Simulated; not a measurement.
# A two-dimensional sheet of ZrTeSe of the 1H type: a line through a two-coordinate scan

How does the energy of a two-dimensional sheet of ZrTeSe of the 1H type (3 atoms in the cell) vary with lattice constant a of the sheet (both vectors scaled alike), at thickness: height of Se2 above Te3, all heights scaled alike = 3.549 Å?

Program: an electronic-structure code. Level of theory: DFT PBE+D3(BJ), scalar-relativistic, plane waves, PAW. These are calculated values, not measurements.

20 further runs of the same task are left out: 20 set aside as unsound or not needed.

## 1. The structure to begin with

Symmetry: P3m1, No. 156, trigonal system. The conventional cell has a = 3.578 Å, b = 3.578 Å, c = 32.000 Å, α = 90.00°, β = 90.00°, γ = 120.00°. Zr (site symmetry 3m) is surrounded by 3 Se at 2.60 Å and 3 Te at 2.86 Å. Se (site symmetry 3m) is surrounded by 3 Zr at 2.60 Å. Te (site symmetry 3m) has 3 Zr at 2.86 Å as nearest neighbours.

As a file:

```
Zr Se Te
1.0
     3.57800    0.00000    0.00000
    -1.78900    3.09864    0.00000
     0.00000    0.00000   32.00000
Zr Se Te
1 1 1
Direct
  0.00000 0.00000 0.50417
  0.33333 0.66667 0.55337
  0.33333 0.66667 0.44246
```

This is the geometry of the first run shown, built on a cell relaxed beforehand with the same method.

## 2. What is varied

Atoms count from 1 in the order of the input.

The lattice constant and the thickness of a sheet are varied, nothing relaxed.

First coordinate, lattice constant a of the sheet (both vectors scaled alike): 7 values from 3.578 to 3.955 Å. Second coordinate, thickness: height of Se2 above Te3, all heights scaled alike: 7 values from 3.318 to 3.779 Å.

Nothing else is relaxed. Points are written as (first, second).

## 3. The run at (3.578 Å, 3.549 Å)

Along c the cell is not periodic, so the sheet has no images above or below.

input.yaml reads:

```yaml
crystal:
  lattice:
    - [3.578, 0.0, 0.0]
    - [-1.789, 3.0986388947, 0.0]
    - [0.0, 0.0, 32.0]
  atoms:
    - { symbol: Zr, position: [0.0, 0.0, 0.5041689812] }
    - { symbol: Se, position: [0.3333333333, 0.6666666667, 0.5533688742] }
    - { symbol: Te, position: [0.3333333333, 0.6666666667, 0.4424626242] }
  periodic: [true, true, false]
basis:
  ecutwfc: 420
kpoints:
  mp_grid: { grid: [12, 12, 1] }
hamiltonian:
  xc: pbe
  dispersion: d3bj
scf:
  occupations: { method: gaussian, width: 0.02 }
output:
  forces: true
  stress: true
  eigenvalues: true
```

The run is started by

```console
$ dft run input.yaml --threads 1 --pin off --max-ram 3072MiB --backend cpu --events-out ev --progress --plain --runs-dir out
```

Standard output, cut to the lines that bear on the results:

```text
Warning: RAYON_NUM_THREADS=1 ignored (pool sized by the plan → 1); use --threads N
[...]
Pseudopotentials: kind: paw
Pseudopotential: Zr, paw, valence charge 12, recommended cutoff 420 eV (normal), Zr.paw
Pseudopotential: Se, paw, valence charge 16, recommended cutoff 420 eV (normal), Se.paw
Pseudopotential: Te, paw, valence charge 16, recommended cutoff 420 eV (normal), Te.paw
Functional definition: PBE
[...]
Crystal: 3 atoms, lattice volume = 354.782 Å³
Basis set: ecut = 420 eV, 6785 PW (Γ), exchange–correlation on 48×48×432 points (8 copies of the dense FFT grid, shifted against one another)
Bands: 27, of which v1, the nominal top of the filled ones, is band 22 counted from 1 (21 counted from 0)
Symmetry: 6 space group operations
Space group: P3m1 (ITA 156), of the structure as read, at distance tolerance 7.1e-5 Å
k-points: 19 of 144 (time reversal used)
[...]
SCF iter   1: F=—  HF=-16636.616699 eV  |F-HF|=—  |Δ(HF+E_count)|=         —  Δρ=3.70e-3  dr2=5.66e-1  ethr=1.77e-3  ⟨swp⟩=15.6  Hψ=3750  notcnv=0
[...]
SCF iter   9: F=-16636.578246 eV  HF=-16636.578246 eV  |F-HF|=6.57e-8  |Δ(HF+E_count)|=   6.08e-7  Δρ=2.50e-6  dr2=6.11e-8  ethr=2.27e-10  ⟨swp⟩=16.8  Hψ=3023  notcnv=0
[...]
SCF converged after 9 iterations
Free energy (F): -16636.578246 eV
[...]
E sigma→0 (E₀):  -16636.577941 eV
Entropy (-TS):   -0.000610 eV (-0.203 meV/atom)
Fermi energy:    -5.150923 eV
[...]
--- Forces (eV/Å), atoms counted from 1 ---
  atom   1  Zr     0.00000000    -0.00000000    -0.05041326
  atom   2  Se     0.00000000    -0.00000000     0.86534715
  atom   3  Te    -0.00000000    -0.00000000    -0.81485428
[...]
--- 2D stress c σ (N/m, compression-positive) ---
        6.394908       0.000000       0.000000
        0.000000       6.394908       0.000000
        0.000000       0.000000       0.000000
  P = ½ c Tr σ = 6.3949 N/m
--- Band table (eV; the first three rows and the last of 19) ---
[...]
  ° read free of the cell's end (the report's vacuum.weakly_bound_levels)
```

It took 17 s on 1 thread of Intel Xeon Platinum 8375C at 2.90GHz (Ice Lake), shared host; peak memory 0.61 GiB.

Read from this run: work function 5.10 eV (top face), 5.20 eV (bottom face).

## 4. Variant: occupations.method fermi_dirac, occupations.width 0.005, lower_state_search off

input.yaml, as its differences from that of step 3:

```diff
@@ -18,6 +18,7 @@
 scf:
-  occupations: { method: gaussian, width: 0.02 }
+  occupations: { method: fermi_dirac, width: 0.005 }
+  lower_state_search: "off"
 output:
   forces: true
+  eigenvalues: true
   stress: true
-  eigenvalues: true
```

The run is started by

```console
$ dft run input.yaml --threads 1 --pin off --max-ram 3072MiB --backend cpu --events-out ev --progress --plain --runs-dir out
```

Standard output, cut to the lines that bear on the results:

```text
Warning: RAYON_NUM_THREADS=1 ignored (pool sized by the plan → 1); use --threads N
[...]
[... 5 set-up lines as earlier in the session ...]
[...]
Crystal: 3 atoms, lattice volume = 354.782 Å³
Basis set: ecut = 420 eV, 6785 PW (Γ), exchange–correlation on 48×48×432 points (8 copies of the dense FFT grid, shifted against one another)
Bands: 27, of which v1, the nominal top of the filled ones, is band 22 counted from 1 (21 counted from 0)
[... 2 set-up lines as earlier in the session ...]
k-points: 19 of 144 (time reversal used)
[...]
SCF iter   1: F=—  HF=-16636.619283 eV  |F-HF|=—  |Δ(HF+E_count)|=         —  Δρ=3.71e-3  dr2=5.65e-1  ethr=1.77e-3  ⟨swp⟩=15.6  Hψ=3750  notcnv=0
[...]
SCF iter   9: F=-16636.578045 eV  HF=-16636.578045 eV  |F-HF|=2.81e-7  |Δ(HF+E_count)|=   1.77e-6  Δρ=2.99e-6  dr2=2.18e-8  ethr=2.27e-10  ⟨swp⟩=14.5  Hψ=3164  notcnv=0
[...]
SCF converged after 9 iterations
Free energy (F): -16636.578045 eV
[...]
E sigma→0 (E₀):  -16636.577893 eV
Entropy (-TS):   -0.000304 eV (-0.101 meV/atom)
Fermi energy:    -5.149891 eV
[...]
--- Forces (eV/Å), atoms counted from 1 ---
  atom   1  Zr     0.00000000     0.00000000    -0.05783290
  atom   2  Se     0.00000000    -0.00000000     0.86318037
  atom   3  Te    -0.00000000    -0.00000000    -0.80535062
[...]
--- 2D stress c σ (N/m, compression-positive) ---
        6.418333      -0.000000       0.000000
        0.000000       6.418333       0.000000
        0.000000       0.000000       0.000000
  P = ½ c Tr σ = 6.4183 N/m
--- Band table (eV; the first three rows and the last of 19) ---
[...]
  ° read free of the cell's end (the report's vacuum.weakly_bound_levels)
```

It took 19 s on 1 thread of Intel Xeon Platinum 8375C at 2.90GHz (Ice Lake), shared host; peak memory 0.61 GiB.

```csv
run,ending,energy change,gap (eV),force (eV/Å),cycles,time
step 3,converged,0,0.00,0.87,9,17 s
variant,converged,0.0 meV/atom (σ→0),0.00,0.86,9,19 s
```

Changing the smearing and search for lower states hardly moves the energy: 0.0 meV/atom.

## 5. Point (3.641 Å, 3.549 Å)

input.yaml, as its differences from that of step 3:

```diff
@@ -2,4 +2,4 @@
   lattice:
-    - [3.578, 0.0, 0.0]
-    - [-1.789, 3.0986388947, 0.0]
+    - [3.641, 0.0, 0.0]
+    - [-1.8205, 3.1531984952, 0.0]
     - [0.0, 0.0, 32.0]
```

The run is started by

```console
$ dft run input.yaml --threads 1 --pin off --max-ram 3072MiB --backend cpu --events-out ev --progress --plain --runs-dir out
```

Standard output, cut to the lines that bear on the results:

```text
[...]
SCF converged after 10 iterations
Free energy (F): -16636.705730 eV
[...]
E sigma→0 (E₀):  -16636.705676 eV
Entropy (-TS):   -0.000107 eV (-0.036 meV/atom)
Fermi energy:    -5.192513 eV
[...]
--- Forces (eV/Å), atoms counted from 1 ---
  atom   1  Zr     0.00000000    -0.00000000    -0.06414217
  atom   2  Se     0.00000000    -0.00000000     0.53059334
  atom   3  Te    -0.00000000    -0.00000000    -0.46640297
[...]
--- 2D stress c σ (N/m, compression-positive) ---
        4.071248       0.000000       0.000000
        0.000000       4.071248       0.000000
        0.000000       0.000000       0.000000
  P = ½ c Tr σ = 4.0712 N/m
--- Band table (eV; the first three rows and the last of 19) ---
[...]
```

Wall time 24 s (1 thread of Intel Xeon Platinum 8375C at 2.90GHz (Ice Lake), shared host); peak memory 0.63 GiB.

From the log: gap on the mesh 0.05 eV (a mesh can miss band crossings, so it may be none).

## 6. Point (3.704 Å, 3.549 Å)

input.yaml, as its differences from that of step 5:

```diff
@@ -2,4 +2,4 @@
   lattice:
-    - [3.641, 0.0, 0.0]
-    - [-1.8205, 3.1531984952, 0.0]
+    - [3.704, 0.0, 0.0]
+    - [-1.852, 3.2077580956, 0.0]
     - [0.0, 0.0, 32.0]
```

The run is started by

```console
$ dft run input.yaml --threads 1 --pin off --max-ram 3072MiB --backend cpu --events-out ev --progress --plain --runs-dir out
```

Standard output, cut to the lines that bear on the results:

```text
[...]
SCF converged after 9 iterations
Free energy (F): -16636.779667 eV
[...]
E sigma→0 (E₀):  -16636.779667 eV
Fermi energy:    -5.272668 eV
[...]
--- Forces (eV/Å), atoms counted from 1 ---
  atom   1  Zr     0.00000000    -0.00000000    -0.03265149
  atom   2  Se     0.00000000    -0.00000000     0.24783583
  atom   3  Te    -0.00000000    -0.00000000    -0.21521437
[...]
--- 2D stress c σ (N/m, compression-positive) ---
        1.889079       0.000000       0.000000
        0.000000       1.889079       0.000000
        0.000000       0.000000       0.000000
  P = ½ c Tr σ = 1.8891 N/m
--- Band table (eV; the first three rows and the last of 19) ---
[...]
```

Run time: 20 s. Hardware: 1 thread of Intel Xeon Platinum 8375C at 2.90GHz (Ice Lake), shared host; peak memory 0.64 GiB.

From the log: gap on the mesh 0.19 eV (a mesh can miss band crossings, so it may be none).

## 7. Grid point (3.829 Å, 3.549 Å)

input.yaml, as its differences from that of step 6:

```diff
@@ -2,4 +2,4 @@
   lattice:
-    - [3.704, 0.0, 0.0]
-    - [-1.852, 3.2077580956, 0.0]
+    - [3.829, 0.0, 0.0]
+    - [-1.9145, 3.3160112711, 0.0]
     - [0.0, 0.0, 32.0]
```

The run is started by

```console
$ dft run input.yaml --threads 1 --pin off --max-ram 3072MiB --backend cpu --events-out ev --progress --plain --runs-dir out
```

Standard output, cut to the lines that bear on the results:

```text
Warning: RAYON_NUM_THREADS=1 ignored (pool sized by the plan → 1); use --threads N
[...]
[... 5 set-up lines as earlier in the session ...]
[...]
Crystal: 3 atoms, lattice volume = 406.304 Å³
Basis set: ecut = 420 eV, 7919 PW (Γ), exchange–correlation on 54×54×432 points (8 copies of the dense FFT grid, shifted against one another)
Bands: 27, of which v1, the nominal top of the filled ones, is band 22 counted from 1 (21 counted from 0)
[... 1 set-up line as earlier in the session ...]
Space group: P3m1 (ITA 156), of the structure as read, at distance tolerance 7.4e-5 Å
k-points: 19 of 144 (time reversal used)
[...]
SCF iter   1: F=—  HF=-16636.799736 eV  |F-HF|=—  |Δ(HF+E_count)|=         —  Δρ=2.63e-3  dr2=2.80e-1  ethr=1.77e-3  ⟨swp⟩=15.1  Hψ=3547  notcnv=0
[...]
SCF iter   8: F=-16636.781026 eV  HF=-16636.781026 eV  |F-HF|=2.72e-7  |Δ(HF+E_count)|=   1.31e-6  Δρ=5.94e-6  dr2=9.70e-8  ethr=2.27e-10  ⟨swp⟩=15.1  Hψ=3349  notcnv=0
[...]
SCF converged after 8 iterations
Free energy (F): -16636.781026 eV
[...]
E sigma→0 (E₀):  -16636.781026 eV
Fermi energy:    -5.411428 eV
[...]
--- Forces (eV/Å), atoms counted from 1 ---
  atom   1  Zr     0.00000000    -0.00000000     0.02433898
  atom   2  Se    -0.00000000    -0.00000000    -0.21953327
  atom   3  Te     0.00000000    -0.00000000     0.19514292
[...]
--- 2D stress c σ (N/m, compression-positive) ---
       -1.649902       0.000000       0.000000
        0.000000      -1.649902       0.000000
        0.000000       0.000000       0.000000
  P = ½ c Tr σ = -1.6499 N/m
--- Band table (eV; the first three rows and the last of 19) ---
[...]
```

It took 20 s on 1 thread of Intel Xeon Platinum 8375C at 2.90GHz (Ice Lake), shared host; peak memory 0.67 GiB.

Read from this run: gap on the mesh 0.43 eV (a mesh can miss band crossings, so it may be none).

## 8. The run at (3.892 Å, 3.549 Å)

input.yaml, as its differences from that of step 7:

```diff
@@ -2,4 +2,4 @@
   lattice:
-    - [3.829, 0.0, 0.0]
-    - [-1.9145, 3.3160112711, 0.0]
+    - [3.892, 0.0, 0.0]
+    - [-1.946, 3.3705708715, 0.0]
     - [0.0, 0.0, 32.0]
```

The run is started by

```console
$ dft run input.yaml --threads 1 --pin off --max-ram 3072MiB --backend cpu --events-out ev --progress --plain --runs-dir out
```

Standard output, cut to the lines that bear on the results:

```text
Warning: RAYON_NUM_THREADS=1 ignored (pool sized by the plan → 1); use --threads N
[...]
[... 5 set-up lines as earlier in the session ...]
[...]
Crystal: 3 atoms, lattice volume = 419.784 Å³
Basis set: ecut = 420 eV, 8327 PW (Γ), exchange–correlation on 54×54×432 points (8 copies of the dense FFT grid, shifted against one another)
Bands: 27, of which v1, the nominal top of the filled ones, is band 22 counted from 1 (21 counted from 0)
[... 1 set-up line as earlier in the session ...]
Space group: P3m1 (ITA 156), of the structure as read, at distance tolerance 7.5e-5 Å
k-points: 19 of 144 (time reversal used)
[...]
SCF iter   1: F=—  HF=-16636.734554 eV  |F-HF|=—  |Δ(HF+E_count)|=         —  Δρ=2.52e-3  dr2=2.54e-1  ethr=1.77e-3  ⟨swp⟩=14.9  Hψ=3522  notcnv=0
[...]
SCF iter   9: F=-16636.718272 eV  HF=-16636.718271 eV  |F-HF|=3.37e-8  |Δ(HF+E_count)|=   1.71e-7  Δρ=2.12e-6  dr2=1.78e-8  ethr=2.27e-10  ⟨swp⟩=16.4  Hψ=2801  notcnv=0
[...]
SCF converged after 9 iterations
Free energy (F): -16636.718272 eV
[...]
E sigma→0 (E₀):  -16636.718272 eV
Fermi energy:    -5.470272 eV
[...]
--- Forces (eV/Å), atoms counted from 1 ---
  atom   1  Zr     0.00000000    -0.00000000     0.04755899
  atom   2  Se    -0.00000000    -0.00000000    -0.41384705
  atom   3  Te     0.00000000    -0.00000000     0.36626658
[...]
--- 2D stress c σ (N/m, compression-positive) ---
       -3.084330       0.000000       0.000000
        0.000000      -3.084330       0.000000
        0.000000       0.000000       0.000000
  P = ½ c Tr σ = -3.0843 N/m
--- Band table (eV; the first three rows and the last of 19) ---
[...]
```

Wall time 25 s (1 thread of Intel Xeon Platinum 8375C at 2.90GHz (Ice Lake), shared host); peak memory 0.66 GiB.

This gives gap on the mesh 0.54 eV (a mesh can miss band crossings, so it may be none).

## 9. Grid point (3.955 Å, 3.549 Å)

input.yaml, as its differences from that of step 8:

```diff
@@ -2,4 +2,4 @@
   lattice:
-    - [3.892, 0.0, 0.0]
-    - [-1.946, 3.3705708715, 0.0]
+    - [3.955, 0.0, 0.0]
+    - [-1.9775, 3.425130472, 0.0]
     - [0.0, 0.0, 32.0]
@@ -23 +23,5 @@
   eigenvalues: true
+  write_density: true
+  write_potential: true
+  elf: true
+  volumetric_format: npy
```

The run is started by

```console
$ dft run input.yaml --threads 1 --pin off --max-ram 3072MiB --backend cpu --events-out ev --progress --plain --runs-dir out
```

Standard output, cut to the lines that bear on the results:

```text
[...]
WARN: The output density's exchange-correlation potential varies sharply where the density is thin. Do not read a vacuum level from v_tot or v_xc, or from such a field of the output density. On a cell that repeats whose density bears no net charge and no dipole along the vacuum's axis use [...]
SCF converged after 9 iterations
Free energy (F): -16636.618891 eV
[...]
E sigma→0 (E₀):  -16636.618891 eV
Fermi energy:    -5.522310 eV
[...]
--- Forces (eV/Å), atoms counted from 1 ---
  atom   1  Zr     0.00000000    -0.00000000     0.06711545
  atom   2  Se    -0.00000000    -0.00000000    -0.58361524
  atom   3  Te     0.00000000    -0.00000000     0.51649636
[...]
--- 2D stress c σ (N/m, compression-positive) ---
       -4.318958       0.000000       0.000000
        0.000000      -4.318958       0.000000
        0.000000       0.000000       0.000000
  P = ½ c Tr σ = -4.3190 N/m
--- Band table (eV; the first three rows and the last of 19) ---
[...]
```

It took 33 s on 1 thread of Intel Xeon Platinum 8375C at 2.90GHz (Ice Lake), shared host; peak memory 0.67 GiB.

Read from this run: gap on the mesh 0.64 eV (a mesh can miss band crossings, so it may be none).

Density in a lattice plane of the grid's cell (edges 3.96 and 32.00 Å, at 0.667 of the third edge), which holds Se and Te.

Ten even steps from ' ' (0.00 e/Å³) to '@' (34.87 e/Å³):
```
            
            
            
            
            
            
            
            
    @@      
            
    --      
            
            
            
            
            
            
            
            
            
```
Columns run along the first of these edges and rows up along the second, over one cell in 6 and 20 even steps from the bottom left corner. Atoms in the plane (fractional): Se at (0.33, 0.55), Te at (0.33, 0.44).

ELF in the same plane.

Ten even steps from ' ' (0.00) to '@' (0.84):
```
            
            
            
            
            
            
            
::%%@@%%::  
%%%%..%%##..
  ::::::  ..
##--  ==##::
++@@@@@@++  
  ......    
            
            
            
            
            
            
            
```
Columns run along the first of these edges and rows up along the second, over one cell in 6 and 20 even steps from the bottom left corner. Atoms in the plane (fractional): Se at (0.33, 0.55), Te at (0.33, 0.44).

Both are smooth fields of the valence electrons: close to the nuclei they are not physical.

Outside the cores ELF peaks at 0.87 beside Se, off the lines to its neighbours, 0.9 Å from Se; 0.85 beside Te, off the lines to its neighbours, 1.6 Å from Te; 0.81 on the Se–Zr line, 1.0 Å from Se.

## 10. Results

| lattice constant a of the sheet (both vectors scaled alike) (Å) | step | energy (meV/atom) | slope (meV/atom per Å) | band gap on the k-mesh (eV) |
| --- | --- | --- | --- | --- |
| 3.578 | 3 | 75 | −825 | 0.00 |
| 3.641 | 5 | 32 | −534 | 0.05 |
| 3.704 | 6 | 8 | −252 | 0.19 |
| 3.767 | – | 0 | 3 | 0.31 |
| 3.829 | 7 | 7 | 228 | 0.43 |
| 3.892 | 8 | 28 | 433 | 0.54 |
| 3.955 | 9 | 61 | 616 | 0.64 |

Energies count from the lowest point of the line. Rows without a step come from runs not printed here or follow by symmetry. Slopes come from the forces (and the stress, where the cell changes), not from differences of energies.

```csv
run,outcome
"step 4, run with occupations.method fermi_dirac, occupations.width 0.005, lower_state_search off (against step 3)",0.0 meV/atom
```

What this shows: Along the line the energy is lowest at 3.767 Å. A fit to energies and slopes at the lowest point and its two neighbours puts the minimum at 3.7662 Å, with a curvature of about 3800 meV/atom per Å². The highest point computed, at 3.578 Å, lies 75 meV/atom above the lowest. The gap on the mesh reads zero on part of the line; semilocal functionals close small gaps early. This is one cut through a surface in two coordinates; it holds the lowest point sampled, which need not be a minimum. The gap on the mesh closes on part of the grid. Spin-orbit coupling is left out, which matters for the bands of Te.
